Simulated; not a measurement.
# NbIr: the cost of one run

Program: an electronic-structure code. Level of theory: DFT PBE, scalar-relativistic, plane waves, PAW. These are calculated values, not measurements.

1 further run of the same task is left out (it didn't finish).

### 1 The system as given

It takes space group P6/mmm (No. 191, hexagonal). Conventional cell: a = 3.056 Å, b = 3.056 Å, c = 4.254 Å, α = 90.00°, β = 90.00°, γ = 120.00°. Nb (site symmetry 6/mmm) has 2 Ir at 2.13 Å as nearest neighbours. Ir (site symmetry 6/mmm) is surrounded by 2 Nb at 2.13 Å.

Coordinates:

```
Nb Ir
1.0
     3.05563    0.00000    0.00000
    -1.52782    2.64625    0.00000
     0.00000    0.00000    4.25419
Nb Ir
1 1
Direct
  0.00000 0.00000 0.50000
  0.00000 0.00000 0.00000
```

A structure generator made this guess: random cell by space group and Wyckoff sites (P6/mmm, No. 191). Lengths come from tabulated atomic sizes and are only a guess.

### 2 Probe: one point on a coarse mesh

File input.yaml:

```yaml
crystal:
  lattice:
    - [3.05563174, 0.0, 0.0]
    - [-1.52781587, 2.64625471, 0.0]
    - [0.0, 0.0, 4.2541852]
  atoms:
    - { symbol: Nb, position: [0.0, 0.0, 0.5] }
    - { symbol: Ir, position: [0.0, 0.0, 0.0] }
basis:
  ecutwfc: 420
kpoints:
  mp_grid: { grid: [6, 6, 4] }
hamiltonian:
  xc: pbe
scf:
  occupations: { method: gaussian, width: 0.1 }
  lower_state_search: "off"
output:
  forces: true
  stress: true
  eigenvalues: true
```

The run is started by

```console
$ dft run input.yaml --threads 1 --pin off --max-ram 2560MiB --backend cpu --events-out ev --progress --plain --runs-dir out
```

**Question.** How long does this run take on 1 thread of Arm Neoverse V1, shared host, and how much memory does it need?

About 1.1 s, with a peak of 0.28 GiB.
